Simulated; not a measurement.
# CH6BClSi: rigid scan of one bond length in Python

A script is to give a rigid scan of one bond length; the system is CH6BClSi. SMILES: C[SiH2]BCl.

All numbers are computed with the Python package of the program. Level of theory: PBE+D4/6-31G*.

### 1 The structure

Bond lengths: C1–Si2 1.803 Å, Si2–B3 1.919 Å, B3–Cl4 1.840 Å, C1–H5 1.141 Å, C1–H6 1.152 Å, C1–H7 1.138 Å, Si2–H8 1.433 Å, Si2–H9 1.516 Å, B3–H10 1.231 Å. Angles (14 of 15 angles, heavy atoms first): C1–Si2–B3 108.2°, Si2–B3–Cl4 124.0°, C1–Si2–H8 110.6°, C1–Si2–H9 109.3°, B3–Si2–H8 108.1°, B3–Si2–H9 110.1°, Si2–C1–H5 112.6°, Si2–C1–H6 112.0°, Si2–C1–H7 112.1°, Si2–B3–H10 118.7°, Cl4–B3–H10 117.3°, H8–Si2–H9 110.5°, H5–C1–H6 105.9°, H5–C1–H7 107.9°.

No structure file is read: the coordinates are typed or built in the script.

### 2 The script

Contents of scan.py:

```python
'''Stretching a bond of CH6BClSi, the rest held rigid.'''

import dft as az
import numpy as np


def main() -> None:
    geometry_ang = [
        ('C', (-1.0573, 0.871, -0.1105)),
        ('Si', (-0.1391, -0.5207, 0.5747)),
        ('B', (1.5636, -0.6096, -0.3065)),
        ('Cl', (1.7726, -0.8303, -2.1216)),
        ('H', (-1.2467, 0.7631, -1.2305)),
        ('H', (-2.0954, 0.9848, 0.375)),
        ('H', (-0.5241, 1.8621, 0.0594)),
        ('H', (-0.8316, -1.7514, 0.3287)),
        ('H', (0.0551, -0.3087, 2.0633)),
        ('H', (2.5861, -0.5115, 0.371)),
    ]
    molecule = az.Crystal.molecule()
    for symbol, xyz in geometry_ang:
        molecule = molecule.atom(symbol, xyz)

    symbols = [site.symbol for site in molecule.cartesian_sites]
    start = np.array([site.position_ang for site in molecule.cartesian_sites])
    axis = (start[9] - start[2]) / np.linalg.norm(start[9] - start[2])
    moving = [9]
    lengths, energies = [1.083, 1.132, 1.181, 1.231, 1.28, 1.329, 1.378, 1.452], []
    for length in lengths:
        xyz = start.copy()
        xyz[moving] += (length - np.linalg.norm(start[9] - start[2])) * axis
        point = az.Crystal.molecule()
        for symbol, place in zip(symbols, xyz):
            point = point.atom(symbol, place.tolist())
        model = (
            point.calculation()
            .basis(gaussian='6-31G*')
            .functional('PBE', dispersion='d4')
        )
        data = model.run().report
        energies.append(data['free_energy_ev'])
        print(f'r = {length:6.3f} A  E = {energies[-1]:.5f} eV  <S^2> = {abs(data["mean_field"]["state"]["spin_squared"]):.3f}')

    # quartic fit about the minimum
    fit = np.polynomial.Polynomial.fit(lengths, np.array(energies) - min(energies), 4).convert()
    roots = [r.real for r in fit.deriv().roots() if abs(r.imag) < 1e-9 and fit.deriv(2)(r.real) > 0]
    r_e = min(roots, key=lambda r: abs(r - lengths[int(np.argmin(energies))]))
    print(f'minimum of the fit at {r_e:.4f} A, force constant {fit.deriv(2)(r_e):.2f} eV/A^2')


if __name__ == '__main__':
    main()
```

### 3 The input behind the calls

The package turns the script's settings into the engine's input (first run):

```yaml
crystal:
  periodic: [false, false, false]
  atoms:
    - { symbol: C, position_ang: [-1.0573, 0.871, -0.1105] }
    - { symbol: Si, position_ang: [-0.1391, -0.5207, 0.5747] }
    - { symbol: B, position_ang: [1.5636, -0.6096, -0.3065] }
    - { symbol: Cl, position_ang: [1.7726, -0.8303, -2.1216] }
    - { symbol: H, position_ang: [-1.2467, 0.7631, -1.2305] }
    - { symbol: H, position_ang: [-2.0954, 0.9848, 0.375] }
    - { symbol: H, position_ang: [-0.5241, 1.8621, 0.0594] }
    - { symbol: H, position_ang: [-0.8316, -1.7514, 0.3287] }
    - { symbol: H, position_ang: [0.0551, -0.3087, 2.0633] }
    - { symbol: H, position_ang: [2.4635312126246065, -0.523259411287556, 0.289786940394299] }
basis:
  gaussian:
    orbitals: "6-31G*"
hamiltonian:
  xc: pbe
  dispersion: d4
```

### 4 The run

Command:

```sh
> python scan.py
```

What it wrote:

```text
r =  1.083 A  E = -22198.38221 eV  <S^2> = 0.000
r =  1.132 A  E = -22198.52590 eV  <S^2> = 0.000
r =  1.181 A  E = -22198.58991 eV  <S^2> = 0.000
r =  1.231 A  E = -22198.59115 eV  <S^2> = 0.000
r =  1.280 A  E = -22198.54381 eV  <S^2> = 0.000
r =  1.329 A  E = -22198.45993 eV  <S^2> = 0.000
r =  1.378 A  E = -22198.34972 eV  <S^2> = 0.000
r =  1.452 A  E = -22198.15294 eV  <S^2> = 0.000
minimum of the fit at 1.2065 A, force constant 22.90 eV/A^2
```

It took 16 s on 1 thread of Arm Neoverse V2, shared host; peak memory 0.19 GiB.

### 5 What changed from run to run

The engine's inputs for some of the other runs:

Run 2, against run 1:

```diff
@@ -13 +13 @@
-    - { symbol: H, position_ang: [2.4635312126246065, -0.523259411287556, 0.289786940394299] }
+    - { symbol: H, position_ang: [2.5042483219677325, -0.5193529580586459, 0.31676575856541683] }
```

Run 3, against run 1:

```diff
@@ -13 +13 @@
-    - { symbol: H, position_ang: [2.4635312126246065, -0.523259411287556, 0.289786940394299] }
+    - { symbol: H, position_ang: [2.544965431310859, -0.5154465048297356, 0.34374457673653475] }
```

Run 5, against run 1:

```diff
@@ -13 +13 @@
-    - { symbol: H, position_ang: [2.4635312126246065, -0.523259411287556, 0.289786940394299] }
+    - { symbol: H, position_ang: [2.627230611412277, -0.5075538748366314, 0.3982528012047117] }
```

### 6 What each run gave

The 8 runs, in the order started:

| run | distance (Å) | energy from run 4 (eV) | SCF cycles | CPU time (s) |
| --- | --- | --- | --- | --- |
| 1 | 1.08 | 0.2089 | 16 | 1.9 |
| 2 | 1.13 | 0.0653 | 16 | 1.9 |
| 3 | 1.18 | 0.0012 | 16 | 2.1 |
| 4 | 1.23 | 0.0000 | 16 | 1.9 |
| 5 | 1.28 | 0.0473 | 16 | 2 |
| 6 | 1.33 | 0.1312 | 16 | 1.8 |
| 7 | 1.38 | 0.2414 | 16 | 1.8 |
| 8 | 1.45 | 0.4382 | 16 | 2 |

### 7 What came out

| quantity | value |
| --- | --- |
| bond length at the fit's minimum | 1.2065 Å |
| runs compared | 8 |
| range of energy | 0.438 eV |
| lowest point, distance (Å) | 1.23 |

**Reading.** The lowest point, at 1.23, lies inside the range. The ends stand 0.209 and 0.438 eV above it. The distance scanned is the script's pair 2, 9. Reading the output:
- The rest of the molecule is held rigid at a force-field or estimated start geometry, and the basis set is modest; single-reference methods fail as a bond breaks.
- The orbitals are restricted, so S² is zero by construction.
